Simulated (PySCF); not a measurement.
# C₅H₄ClN: runs on many settings, part 2 of 2

PySCF 2.14.0. Atoms count from 0. Earlier steps stand in the parts before.

## (4) NMR shieldings: BLYP/SBKJC-VDZ

The job: settings as JSON, then the geometry in Å.

```
{"job": {"kind": "nmr", "xc": "BLYP", "basis": "SBKJC-VDZ", "pop": true, "scf": {"conv": 0.1, "max_cycle": 84}}, "charge": 0, "multiplicity": 1}
C     -1.150828     1.474553    -0.122204
C     -0.285796     0.013024    -0.119859
C     -0.392420    -1.059210     0.231455
Cl    -1.387562    -2.242200    -0.618171
C      0.734857    -0.375165    -0.546345
C      1.969253    -0.138614     0.118394
N      2.959294     0.055201     0.658212
H     -2.127624     1.546251     0.326676
H     -0.748004     2.368264    -0.569282
H     -0.207418    -1.360533     1.254745
H      0.841294    -0.616177    -1.599125
```

Level: GIAO BLYP/SBKJC-VDZ NMR shielding, non-relativistic, gas phase.

What it wrote:

```text
final grid: 100272 points
cycle   1  E = -53.9928901531  dE = -2.215e+00  |g| = 1.483e+00  |ddm| = 1.474e+01
cycle   2  E = -53.3338042362  dE =  6.591e-01  |g| = 1.952e+00  |ddm| = 8.451e+00
cycle   3  E = -54.2866940772  dE = -9.529e-01  |g| = 1.214e+00  |ddm| = 6.280e+00
cycle   4  E = -54.7354292510  dE = -4.487e-01  |g| = 2.210e-01  |ddm| = 2.376e+00
cycle   5  E = -54.6795059759  dE =  5.592e-02  |g| = 4.645e-01  |ddm| = 1.340e+00
cycle   6  E = -54.7528975100  dE = -7.339e-02  |g| = 8.657e-02  |ddm| = 8.102e-01
converged SCF energy = -54.7528975100

GIAO shielding tensors (ppm)
atom      isotropic    diamagn.    paramagn.     s11        s22        s33       span
  0 C          nan         nan         nan        nan        nan        nan        nan
  1 C          nan         nan         nan        nan        nan        nan        nan
  2 C          nan         nan         nan        nan        nan        nan        nan
  3 Cl         nan         nan         nan        nan        nan        nan        nan
  4 C          nan         nan         nan        nan        nan        nan        nan
  5 C          nan         nan         nan        nan        nan        nan        nan
  6 N          nan         nan         nan        nan        nan        nan        nan
  7 H       19.735      28.531      -8.795      4.829     25.540     28.837     24.008
  8 H       21.832      29.872      -8.040      4.580     29.514     31.401     26.821
  9 H       25.281      37.562     -12.282     20.916     22.660     32.266     11.349
 10 H       31.374      32.770      -1.396     18.808     37.287     38.027     19.219
```

Wall time 5.3 s (1 thread of Arm Neoverse V1, shared host); peak memory 0.4 GiB.

It converged, yet the result is unsound: one atom of the first bond was moved so that the bond is 1.3 times as long; the shieldings of some atoms came out as not-a-number; the SCF threshold of 0.1 Eh is far too loose; the basis SBKJC-VDZ leaves the core to a potential or lacks core functions, which properties at the nuclei need.

## (5) J couplings: PBE0/STO-3G in dichloromethane

The job, as its differences from that of step 4:

```diff
@@ -1,4 +1,4 @@
-{"job": {"kind": "nmr", "xc": "BLYP", "basis": "SBKJC-VDZ", "pop": true, "scf": {"conv": 0.1, "max_cycle": 84}}, "charge": 0, "multiplicity": 1}
+{"job": {"kind": "j", "xc": "PBE0", "basis": "STO-3G", "solvent": "dichloromethane"}, "charge": 0, "multiplicity": 1}
 C     -1.150828     1.474553    -0.122204
-C     -0.285796     0.013024    -0.119859
+C     -0.485419     0.350300    -0.120400
 C     -0.392420    -1.059210     0.231455
```

Method: PBE0/STO-3G indirect spin-spin coupling, non-relativistic, IEF-PCM dichloromethane.

What it wrote:

```text
coarse grid: 10600 points
cycle   1  E = -699.2351317410  dE =  1.164e+00  |g| = 5.412e-01  |ddm| = 4.893e+00
cycle   2  E = -699.0099076782  dE =  2.252e-01  |g| = 1.052e+00  |ddm| = 1.771e+00
cycle   3  E = -699.3293769539  dE = -3.195e-01  |g| = 7.691e-02  |ddm| = 1.157e+00
cycle   4  E = -699.3309991383  dE = -1.622e-03  |g| = 2.629e-02  |ddm| = 1.316e-01
cycle   5  E = -699.3312004249  dE = -2.013e-04  |g| = 4.261e-03  |ddm| = 3.640e-02
cycle   6  E = -699.3312049055  dE = -4.481e-06  |g| = 2.084e-03  |ddm| = 7.712e-03
final grid: 100272 points
cycle   7  E = -699.2949735447  dE = -7.165e-06  |g| = 3.805e-03  |ddm| = 1.430e-02
cycle   8  E = -699.2949710108  dE =  2.534e-06  |g| = 4.869e-03  |ddm| = 1.099e-02
cycle   9  E = -699.2949780604  dE = -7.050e-06  |g| = 6.521e-04  |ddm| = 6.332e-03
cycle  10  E = -699.2949781993  dE = -1.389e-07  |g| = 7.766e-05  |ddm| = 9.438e-04
cycle  11  E = -699.2949782012  dE = -1.820e-09  |g| = 2.037e-05  |ddm| = 1.305e-04
cycle  12  E = -699.2949782013  dE = -1.180e-10  |g| = 6.350e-06  |ddm| = 3.281e-05
converged SCF energy = -699.2949782013

Indirect spin-spin couplings (Hz)
  i      j    bonds     total        FC       PSO       DSO        SD
  0 C    1 C    1     69.107    75.321    -6.450     0.236         -
  0 C    2 C    2     -3.166    -3.060    -0.038    -0.068         -
  0 C    4 C    2     -3.139    -2.885    -0.187    -0.067         -
  0 C    5 C    3      2.664     2.692    -0.005    -0.023         -
  0 C    7 H    1    132.351   132.047    -0.450     0.754         -
  0 C    8 H    1    132.950   132.653    -0.453     0.751         -
  0 C    9 H    3      3.919     4.329    -0.102    -0.308         -
  0 C   10 H    3      5.250     5.656    -0.125    -0.281         -
  1 C    2 C    1     23.250    24.224    -1.286     0.313         -
  1 C    4 C    1     19.405    19.776    -0.673     0.302         -
  1 C    5 C    2     -5.583    -5.531    -0.099     0.047         -
  1 C    6 N    3     -0.343    -0.421    -0.035     0.023     0.091
  1 C    7 H    2     -8.753    -7.029    -1.373    -0.352         -
  1 C    8 H    2     -9.733    -7.999    -1.373    -0.361         -
  1 C    9 H    2     -6.627    -6.452    -0.038    -0.138         -
  1 C   10 H    2     -8.441    -8.427     0.089    -0.103         -
  2 C    4 C    1     13.040    12.699     0.053     0.288         -
  2 C    5 C    2     -3.473    -3.466    -0.058     0.051         -
  2 C    6 N    3     -0.480    -0.502    -0.073     0.021     0.074
  2 C    7 H    3      3.755     3.886    -0.027    -0.104         -
  2 C    8 H    3      7.755     8.142     0.028    -0.415         -
  2 C    9 H    1    145.273   144.746    -0.762     1.289         -
  2 C   10 H    2     -3.820    -3.829     0.101    -0.092         -
  4 C    5 C    1     51.163    52.368    -1.531     0.326         -
  4 C    6 N    2      2.592     2.171     0.302     0.052     0.067
  4 C    7 H    3      7.017     7.451    -0.010    -0.425         -
  4 C    8 H    3      3.712     3.850    -0.038    -0.100         -
  4 C    9 H    2     -2.635    -2.624     0.113    -0.124         -
  4 C   10 H    1    134.752   133.661    -0.157     1.247         -
  5 C    6 N    1     -0.648     3.598    -0.190    -0.074    -3.982
  5 C    7 H    4     -2.044    -1.871     0.064    -0.237         -
  5 C    8 H    4     -1.316    -1.344     0.022     0.006         -
  5 C    9 H    3      1.668     1.408     0.035     0.225         -
  5 C   10 H    2     -6.575    -6.477    -0.068    -0.030         -
  6 N    9 H    4      0.178     0.052     0.144     0.027    -0.045
  6 N   10 H    3     -0.595    -0.897     0.035     0.181     0.085
  7 H    8 H    2     -7.968    -5.311     0.744    -3.401         -
  7 H    9 H    4     -2.589    -2.035     0.030    -0.584         -
  7 H   10 H    4     -4.948    -3.640     0.234    -1.542         -
  8 H    9 H    4     -3.951    -2.626     0.238    -1.562         -
  8 H   10 H    4     -3.414    -2.943     0.020    -0.491         -
  9 H   10 H    3      0.139     1.974     0.575    -2.410         -
```

It took 4 s on 1 thread of Arm Neoverse V1, shared host; peak memory 0.43 GiB.

The basis is not made for couplings: without tight functions at the nuclei these values are rough.

Key values: J(C2,H9) 145.3 Hz, J(C4,H10) 134.8 Hz, J(C0,H8) 132.9 Hz.

## (6) NMR shieldings: X3LYP/6-31G*

The job, as its differences from that of step 5:

```diff
@@ -1,2 +1,2 @@
-{"job": {"kind": "j", "xc": "PBE0", "basis": "STO-3G", "solvent": "dichloromethane"}, "charge": 0, "multiplicity": 1}
+{"job": {"kind": "nmr", "xc": "X3LYP", "basis": "6-31G*", "pop": true, "gauge": [0, 0, 50], "scf": {"aux": "cc-pvdz-ri", "max_cycle": 84}}, "charge": 0, "multiplicity": 1}
 C     -1.150828     1.474553    -0.122204
```

With the program's defaults for keys left out, this is: common gauge origin X3LYP/6-31G* NMR shielding, non-relativistic, gas phase.

What it wrote:

```text
final grid: 100272 points
cycle   1  E = -707.5818664181  dE =  1.197e+00  |g| = 5.041e-01  |ddm| = 3.690e+00
cycle   2  E = -707.3635723074  dE =  2.183e-01  |g| = 1.098e+00  |ddm| = 1.663e+00
cycle   3  E = -707.6446456627  dE = -2.811e-01  |g| = 1.297e-01  |ddm| = 1.145e+00
cycle   4  E = -707.6485935863  dE = -3.948e-03  |g| = 4.288e-02  |ddm| = 1.663e-01
cycle   5  E = -707.6489738467  dE = -3.803e-04  |g| = 1.563e-02  |ddm| = 5.577e-02
cycle   6  E = -707.6490343482  dE = -6.050e-05  |g| = 3.824e-03  |ddm| = 2.060e-02
cycle   7  E = -707.6490376546  dE = -3.306e-06  |g| = 1.148e-03  |ddm| = 4.681e-03
cycle   8  E = -707.6490379610  dE = -3.063e-07  |g| = 2.972e-04  |ddm| = 1.133e-03
cycle   9  E = -707.6490379836  dE = -2.259e-08  |g| = 8.472e-05  |ddm| = 4.352e-04
cycle  10  E = -707.6490379854  dE = -1.810e-09  |g| = 2.139e-05  |ddm| = 1.055e-04
cycle  11  E = -707.6490379854  dE = -8.185e-11  |g| = 1.254e-05  |ddm| = 3.330e-05
converged SCF energy = -707.6490379854

GIAO shielding tensors (ppm)
atom      isotropic    diamagn.    paramagn.     s11        s22        s33       span
  0 C      167.276     375.881    -208.605   -578.047    122.414    957.462   1535.509
  1 C      271.238     614.682    -343.444   -589.543    392.669   1010.587   1600.131
  2 C     1406.029    2363.383    -957.355    188.767   1792.542   2236.776   2048.009
  3 Cl     -11.900     525.143    -537.043   -918.211   -434.449   1316.959   2235.170
  4 C     -274.922   -1123.178     848.256   -860.785   -525.274    561.294   1422.079
  5 C       85.739      88.804      -3.065   -102.313     14.223    345.307    447.620
  6 N      799.068    1659.383    -860.315   -740.322   1017.297   2120.229   2860.551
  7 H      628.559    1383.403    -754.844   -742.747    855.012   1773.412   2516.159
  8 H     -536.329   -1295.113     758.784  -1651.169   -834.367    876.549   2527.718
  9 H     2138.328    4594.112   -2455.784     55.611   3097.675   3261.698   3206.088
 10 H    -1669.815   -4266.191    2596.375  -2789.942  -2413.307    193.803   2983.745
```

Wall time 6.4 s (1 thread of Arm Neoverse V1, shared host); peak memory 0.56 GiB.

A normal end doesn't make this result sound: the fitting basis cc-pvdz-ri is not made for Coulomb and exchange fitting here; a common gauge origin replaces GIAOs, so the shieldings depend on where the origin lies. Its shieldings differ from those of step 3 (mPW1PW91/pcSseg-1) by up to 2110 ppm (H9).

## (7) Run by run: spin-spin couplings

Couplings (Hz), with basis size and wall time:

| run | C2–H9 | C4–H10 | C0–H8 | C0–H7 | C0–C1 | C4–C5 | C1–C2 | functions | time |
| --- | --- | --- | --- | --- | --- | --- | --- | --- | --- |
| WP04/IGLO-II | 213.7 | 188.9 | 178.1 | 177.6 | 110.7 | 90.8 | 30.8 | 191 | 24 s |
| PBE0/STO-3G in dichloromethane | 145.3 | 134.8 | 132.9 | 132.4 | 69.1 | 51.2 | 23.2 | 43 | 4 s |

## (8) Summary of results

What follows sums up all 2 parts.

```
                                    quantity                                            value
largest coupling of the table (WP04/IGLO-II)                          ¹J(C,H) C2–H9, 213.7 Hz
  ¹³C shifts against TMS (mPW1PW91/pcSseg-1)              137.4, 121.1, 121.0, 40.4, 13.4 ppm
   ¹H shifts against TMS (mPW1PW91/pcSseg-1)                       6.45, 6.42, 3.77, 1.93 ppm
  ¹⁵N shifts against NH3 (mPW1PW91/pcSseg-1)                                        297.0 ppm
        shieldings of Cl (mPW1PW91/pcSseg-1)                                    Cl3 773.6 ppm
     range of J(C2,H9), mean over like pairs                                145.3 to 213.7 Hz
               property runs in this session  5, of which 0 failed and 3 gave unsound results
```

**Reading.** Single values in the summary come from the first run of each kind that ended normally (WP04/IGLO-II; mPW1PW91/pcSseg-1), which need not be the best level. Of the pairs tabulated at WP04/IGLO-II, C2–H9 couples most strongly (213.7 Hz; Fermi contact 213.4 Hz). Couplings across rotatable bonds belong to this one conformer; where others are populated, the observed values are averages. C1 (fully substituted alkene carbon) lies farthest downfield among carbon, at 137.4 ppm; the olefinic region. The coupling C2–H9, as a mean over pairs of its kind, runs from 145.3 Hz (PBE0/STO-3G in dichloromethane) to 213.7 Hz (WP04/IGLO-II). Couplings from bases without tight functions are rough.
